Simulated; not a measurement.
# C2H8N2OSSi: molecular dynamics, part 2 of 3

Purpose: to follow the molecule's vibrations and see whether its bonds hold. The start is relaxed first. Runs: 40 steps of 3 fs at constant energy, with velocities drawn for 200 K; 47 steps of 0.5 fs at constant energy, with velocities drawn for 1500 K; 82 steps of 0.5 fs under a Nosé-Hoover thermostat at 700 K. SMILES of the start: NC1(O)NC[SiH2]S1.

UKS CAM-B3LYP/STO-3G. Earlier steps stand in the parts before.

### 4 The trajectory

One step in 3; energies are changes from step 0:

```
time (fs)  T (K)  potential energy change (meV/atom)  total energy change (meV/atom)
      0.0    200                                 0.0                            0.00
      9.0    101                                39.2                           28.10
     18.0    509                                25.2                           59.88
     27.0  50144                               956.5                         6551.49
     36.0  48894                              1045.5                         6525.11
     45.0  48588                              1080.0                         6525.28
     54.0  49571                               958.4                         6513.86
     63.0  49345                               983.1                         6513.15
     72.0  48709                              1070.5                         6529.40
     81.0  49399                              1000.1                         6536.32
     90.0  48705                              1072.5                         6530.93
     99.0  49919                               930.1                         6524.53
    108.0  49329                               997.8                         6526.09
    117.0  49041                              1032.7                         6528.72
    120.0  48823                              1060.3                         6532.02
```

time (fs), T (K) and a bar:
```
      0.0        200 
      6.0         95 
      9.0        101 
     15.0        118 
     21.0       9771 ######
     27.0      50144 ##############################
     30.0      49368 ##############################
     36.0      48894 #############################
     42.0      48623 #############################
     48.0      48723 #############################
     51.0      49138 #############################
     57.0      48988 #############################
     63.0      49345 ##############################
     69.0      48630 #############################
     72.0      48709 #############################
     78.0      49304 #############################
     84.0      49507 ##############################
     90.0      48705 #############################
     93.0      48856 #############################
     99.0      49919 ##############################
    105.0      49280 #############################
    111.0      49609 ##############################
    114.0      49462 ##############################
    120.0      48823 #############################
```

Bonds that form or break, judged by distance (formed within 1.15 times the sum of covalent radii and held on average over 12 fs, broken when stretched by half; pairs already stretched at the start don't count as bonds):

```
time (fs)    bond   event
     24.0   N1–H9  breaks
     24.0  O3–H10  breaks
     27.0   N1–H8  breaks
     54.0   N1–O3   forms
```

Reading of run 1. The run blows up, reaching 50144 K, so it describes no real motion.

### 5 Run 2

47 steps of 0.5 fs at constant energy, with velocities drawn for 1500 K, from the relaxed start.

File input.yaml:

```yaml
crystal:
  periodic: [false, false, false]
  atoms:
    - { symbol: "N", position_ang: [1.684632, -1.605635, 0.543838] }
    - { symbol: C, position_ang: [0.860919, -0.425562, 0.108981] }
    - { symbol: O, position_ang: [1.70297, 0.752826, 0.125993] }
    - { symbol: "N", position_ang: [-0.250451, -0.096316, 1.097365] }
    - { symbol: C, position_ang: [-1.125929, 0.984006, 0.485676] }
    - { symbol: Si, position_ang: [-1.298761, 0.685497, -1.382419] }
    - { symbol: S, position_ang: [0.190231, -0.806463, -1.598541] }
    - { symbol: H, position_ang: [1.802051, -1.492482, 1.585548] }
    - { symbol: H, position_ang: [1.081017, -2.462376, 0.436499] }
    - { symbol: H, position_ang: [2.557262, 0.384648, -0.29386] }
    - { symbol: H, position_ang: [-0.850147, -0.969237, 1.115641] }
    - { symbol: H, position_ang: [-2.08563, 0.98473, 1.019779] }
    - { symbol: H, position_ang: [-0.636846, 1.950373, 0.674631] }
    - { symbol: H, position_ang: [-2.601452, 0.183591, -1.741189] }
    - { symbol: H, position_ang: [-1.051867, 1.8816, -2.148442] }
magnetization:
  spin_polarized: true
basis:
  gaussian: { orbitals: STO-3G }
hamiltonian:
  xc: cam_b3lyp
md:
  timestep: 0.5
  n_steps: 47
  ensemble: nve
  temperature: 1500.0
  initial_velocities: maxwell_boltzmann
  seed: 574879
```

On the command line:

```sh
> dft run input.yaml --threads 1 --pin off --max-ram 2048MiB --backend cpu --events-out ev --progress --plain --runs-dir out
```

The log of the run, shortened:

```text
Warning: RAYON_NUM_THREADS=1 ignored (pool sized by the plan → 1); use --threads N
[...]
Functional definition: CAM-B3LYP
[...]
747 factors; integrals over basis functions are off by at most 1.3e-5 eV
286 factors; integrals over basis functions are off by at most 6.3e-7 eV
[...]
mean field -25634.99173873 eV, -942.0685703769 hartree, gradient 1.3e-5 eV, S^2 0.000000; 0 other end points of the search recorded, 0 dependent functions left out
[...]
Atom 10 at    -0.893955    -0.906414     0.848353 Å, force     0.082598     0.147189     0.827969 eV/Å
Atom 11 at    -2.177527     0.963987     1.079424 Å, force     0.603679    -0.036960    -0.544780 eV/Å
Atom 12 at    -0.788828     2.036711     0.746822 Å, force    -0.008838    -0.371975    -0.067855 eV/Å
Atom 13 at    -2.539193    -0.178584    -1.414693 Å, force    -0.196191     0.461116    -0.200509 eV/Å
Atom 14 at    -1.422924     1.674348    -2.458550 Å, force    -0.033430    -0.459114     1.382151 eV/Å
Dipole moment:    -0.548199     0.082163    -0.126976 e Å
```

It took 6.6 min on 1 thread of Arm Neoverse V2, shared host; peak memory 0.24 GiB.

### 6 What the atoms did

The trajectory, every 4 steps (energies from step 0):

```
time (fs)  T (K)  potential energy change (meV/atom)  total energy change (meV/atom)
      0.0   1500                                 0.0                            0.00
      2.0   1220                                32.0                            0.67
      4.0   1089                                46.2                            0.21
      6.0    720                                87.9                            0.57
      8.0    553                               106.6                            0.46
     10.0    449                               118.3                            0.48
     12.0    487                               113.8                            0.36
     14.0    511                               111.2                            0.41
     16.0    514                               111.1                            0.62
     18.0    755                                83.5                            0.11
     20.0    651                                95.8                            0.65
     22.0    740                                85.4                            0.29
     23.5    697                                90.5                            0.51
```

time (fs), T (K) and a bar:
```
      0.0       1500 ##############################
      1.0       1396 ###########################
      2.0       1220 ######################
      3.0       1150 ####################
      4.0       1089 ###################
      5.0        926 ##############
      6.0        720 #########
      7.0        587 #####
      8.0        553 ####
      9.0        532 ###
     10.0        449 #
     11.0        404 
     12.5        533 ####
     13.5        542 ####
     14.5        476 ##
     15.5        470 ##
     16.5        584 #####
     17.5        725 #########
     18.5        745 #########
     19.5        665 #######
     20.5        667 #######
     21.5        729 #########
     22.5        732 #########
     23.5        697 ########
```

### 7 Snapshots as a file

Positions (Å) and forces (eV/Å):

```xyz
15
time_fs=3.5 T=1130 dE=0.6263
N     1.698   -1.607    0.565   -0.776   -0.511   -1.491
C     0.872   -0.476    0.038   -0.173    2.323    2.689
O     1.745    0.735    0.131   -1.735   -0.589    0.221
N    -0.272   -0.108    1.106    0.823    1.583   -0.983
C    -1.167    1.058    0.537    0.068   -1.528   -0.138
Si   -1.316    0.689   -1.395   -0.215   -1.222    2.698
S     0.218   -0.808   -1.597   -0.891    0.093   -1.233
H     1.716   -1.377    1.581   -0.046   -0.555    0.723
H     1.086   -2.471    0.394    0.641    0.425    0.809
H     2.518    0.426   -0.430    0.889   -0.278   -0.512
H    -0.934   -0.918    1.110   -0.235   -0.815   -0.235
H    -2.169    0.976    1.048    0.845   -0.097   -0.586
H    -0.746    2.022    0.893    0.162   -0.283   -0.713
H    -2.644    0.183   -1.641    0.126   -0.289   -0.025
H    -1.205    1.761   -2.242    0.516    1.744   -1.224
15
time_fs=6.5 T=640 dE=1.4552
N     1.706   -1.611    0.575    0.140    1.613    1.019
C     0.879   -0.502   -0.003   -0.005    2.981    4.140
O     1.770    0.717    0.136    1.267   -1.756   -2.680
N    -0.286   -0.108    1.108   -0.480    0.294   -1.047
C    -1.201    1.111    0.580    1.843   -2.402   -1.563
Si   -1.332    0.689   -1.399    0.019    1.339    1.333
S     0.240   -0.810   -1.600   -1.581    0.166   -2.171
H     1.643   -1.329    1.630    0.167   -1.086   -1.443
H     1.135   -2.455    0.422   -0.628   -1.321    0.451
H     2.571    0.431   -0.584   -2.394    0.875    2.292
H    -1.017   -0.935    1.086    1.280    0.840   -0.328
H    -2.179    0.959    1.028   -0.599   -0.211    0.140
H    -0.824    2.061    1.019    0.299   -0.296   -0.959
H    -2.670    0.158   -1.558    0.294   -0.329   -0.067
H    -1.293    1.785   -2.407    0.377   -0.707    0.884
15
time_fs=10.0 T=449 dE=1.7738
N     1.713   -1.607    0.590   -1.018   -1.552   -1.189
C     0.888   -0.506   -0.014   -0.160    3.004    4.333
O     1.804    0.686    0.127   -3.405   -0.208    1.760
N    -0.304   -0.104    1.101    0.966    1.786   -1.116
C    -1.226    1.149    0.615    1.096   -3.922   -2.372
Si   -1.350    0.694   -1.397    0.350    1.532    0.994
S     0.260   -0.811   -1.610   -1.940    0.527   -2.140
H     1.576   -1.371    1.585    0.337    0.141    1.410
H     1.155   -2.529    0.502    0.436    0.865   -0.100
H     2.446    0.506   -0.580    2.090   -0.655   -2.144
H    -1.002   -0.893    1.023   -0.078   -0.558   -0.287
H    -2.234    0.921    1.012    0.238    0.183    0.015
H    -0.881    2.083    1.070    0.469    0.268   -0.563
H    -2.669    0.094   -1.470    0.309   -0.210   -0.192
H    -1.354    1.750   -2.510    0.311   -1.200    1.592
15
time_fs=13.5 T=542 dE=1.6135
N     1.714   -1.612    0.600   -0.713   -0.522    1.440
C     0.895   -0.482    0.016   -0.786    1.363    2.303
O     1.821    0.651    0.125    0.199    0.460   -1.212
N    -0.316   -0.087    1.086    0.897    1.054   -0.756
C    -1.240    1.151    0.627    0.852   -3.046   -2.649
Si   -1.366    0.704   -1.391    0.898   -1.527    3.242
S     0.273   -0.810   -1.627   -1.860    1.160   -0.830
H     1.553   -1.413    1.641    0.785    0.185   -0.366
H     1.200   -2.540    0.567   -0.367    0.162   -0.832
H     2.451    0.538   -0.716   -1.022   -0.158    1.284
H    -0.982   -0.898    0.928   -0.063   -0.228    0.017
H    -2.267    0.903    1.001    0.820    0.425    0.036
H    -0.890    2.119    1.049    0.112   -0.482   -0.576
H    -2.633    0.007   -1.404    0.113   -0.021   -0.298
H    -1.380    1.603   -2.459    0.136    1.177   -0.799
15
time_fs=17.0 T=661 dE=1.4140
N     1.708   -1.621    0.620   -0.479    0.720    1.547
C     0.895   -0.444    0.068   -1.002   -0.617   -0.089
O     1.835    0.621    0.119    1.049    1.860   -1.081
N    -0.320   -0.062    1.064   -0.021   -1.075   -0.334
C    -1.243    1.123    0.613    2.079   -1.444   -3.375
Si   -1.379    0.709   -1.372    1.270   -2.285    2.448
S     0.279   -0.805   -1.648   -1.571    1.715    0.722
H     1.613   -1.434    1.679    0.543   -0.143   -0.823
H     1.205   -2.535    0.546   -0.791   -0.330   -0.526
H     2.401    0.537   -0.771   -1.109   -0.279    1.552
H    -0.963   -0.922    0.840    0.701    1.010    0.656
H    -2.231    0.925    1.001   -0.651   -0.073    0.593
H    -0.881    2.110    0.964    0.158   -0.413   -0.291
H    -2.585   -0.083   -1.372   -0.128    0.175   -0.344
H    -1.390    1.569   -2.476   -0.048    1.179   -0.655
15
time_fs=20.0 T=651 dE=1.4370
N     1.700   -1.626    0.646   -1.649   -0.722   -2.236
C     0.887   -0.416    0.113   -0.472   -1.517   -1.072
O     1.851    0.606    0.110   -1.785    2.645    4.181
N    -0.323   -0.046    1.043    1.414    0.086    0.515
C    -1.232    1.087    0.575    0.243   -0.858   -2.211
Si   -1.386    0.705   -1.347    1.186   -1.078   -1.007
S     0.279   -0.796   -1.663   -1.293    1.959    1.694
H     1.715   -1.462    1.656    0.004   -0.084    1.643
H     1.146   -2.547    0.482    0.404    1.304    0.486
H     2.283    0.509   -0.726    2.091   -0.666   -3.804
H    -0.899   -0.875    0.817   -0.861   -1.080    0.471
H    -2.231    0.945    1.044    0.562   -0.022   -0.130
H    -0.857    2.066    0.863    0.450    0.356    0.069
H    -2.554   -0.144   -1.376   -0.212    0.342   -0.319
H    -1.401    1.644   -2.545   -0.083   -0.664    1.719
15
time_fs=23.5 T=697 dE=1.3575
N     1.679   -1.634    0.664   -0.382    1.847    0.280
C     0.874   -0.397    0.157    0.335   -2.313   -1.885
O     1.864    0.605    0.115    1.597    1.877   -2.781
N    -0.316   -0.028    1.023    0.489   -1.922    1.126
C    -1.216    1.040    0.513    0.029    1.640   -0.139
Si   -1.389    0.696   -1.323    0.775   -1.890   -2.506
S     0.275   -0.778   -1.676   -1.011    1.914    2.261
H     1.831   -1.512    1.733   -0.703   -0.434   -1.458
H     1.098   -2.463    0.454   -0.595   -0.974    0.614
H     2.273    0.428   -0.888   -0.983    0.516    3.090
H    -0.894   -0.906    0.848    0.083    0.147    0.828
H    -2.178    0.964    1.079    0.604   -0.037   -0.545
H    -0.789    2.037    0.747   -0.009   -0.372   -0.068
H    -2.539   -0.179   -1.415   -0.196    0.461   -0.201
H    -1.423    1.674   -2.458   -0.033   -0.459    1.382
```

Reading of run 2. The temperature starts at 1500 K and averages 626 K in the second half, where it ranges from 458 to 755 K. About half is expected from a start at a minimum: kinetic energy passes into potential energy until both shares match. The total energy strays from its start by at most 0.70 meV/atom, 0.8 % of the mean kinetic energy, so a step of 0.5 fs is short enough over this time. The bonding pattern survives the run.

### 8 Run 3

82 steps of 0.5 fs under a Nosé-Hoover thermostat at 700 K, from the relaxed start.

input.yaml, as its differences from that of step 5:

```diff
@@ -26,6 +26,6 @@
   timestep: 0.5
-  n_steps: 47
-  ensemble: nve
-  temperature: 1500.0
+  n_steps: 82
+  ensemble: nvt_nose_hoover
+  temperature: 700.0
   initial_velocities: maxwell_boltzmann
-  seed: 574879
+  seed: 814412
```

On the command line:

```sh
> dft run input.yaml --threads 1 --pin off --max-ram 2048MiB --backend cpu --events-out ev --progress --plain --runs-dir out
```

The log of the run, shortened:

```text
Warning: RAYON_NUM_THREADS=1 ignored (pool sized by the plan → 1); use --threads N
[...]
Functional definition: CAM-B3LYP
[...]
747 factors; integrals over basis functions are off by at most 1.3e-5 eV
286 factors; integrals over basis functions are off by at most 6.3e-7 eV
[...]
mean field -25634.99173873 eV, -942.0685703769 hartree, gradient 1.3e-5 eV, S^2 0.000000; 0 other end points of the search recorded, 0 dependent functions left out
[...]
md step    30: t =    15.00 fs  T =   229.8 K  F+E_penalty+E_count = -25634.19437276 eV  E_kin = 0.386233 eV  conserved = -25633.81196574 eV  (29 SCF iters)
[...]
md step    38: t =    19.00 fs  T =   271.2 K  F+E_penalty+E_count = -25634.26205233 eV  E_kin = 0.455766 eV  conserved = -25633.81285699 eV  (29 SCF iters)
md step    39: t =    19.50 fs  T =   270.3 K  F+E_penalty+E_count = -25634.25951184 eV  E_kin = 0.454187 eV  conserved = -25633.81235441 eV  (30 SCF iters)
```

### 9 The log goes on: dynamics from the start

Output, continued, shortened:

```text
md step    40: t =    20.00 fs  T =   267.7 K  F+E_penalty+E_count = -25634.25402094 eV  E_kin = 0.449850 eV  conserved = -25633.81167044 eV  (30 SCF iters)
[...]
md step    50: t =    25.00 fs  T =   362.1 K  F+E_penalty+E_count = -25634.40666884 eV  E_kin = 0.608428 eV  conserved = -25633.81215198 eV  (29 SCF iters)
[...]
Atom 11 at    -2.194019     0.832992     0.835959 Å, force     1.581902     0.070123     0.488300 eV/Å
Atom 12 at    -0.772702     1.987819     0.814693 Å, force    -0.245557    -0.951765    -0.353489 eV/Å
Atom 13 at    -2.551175     0.125002    -1.697434 Å, force    -0.098636     0.103171     0.062742 eV/Å
Atom 14 at    -1.136727     1.845664    -2.254297 Å, force     0.243774     0.204866     0.109037 eV/Å
Dipole moment:    -0.479393    -0.112395    -0.074590 e Å
```

It took 12 min on 1 thread of Arm Neoverse V2, shared host; peak memory 0.24 GiB.

(Continued in part 3 of 3.)
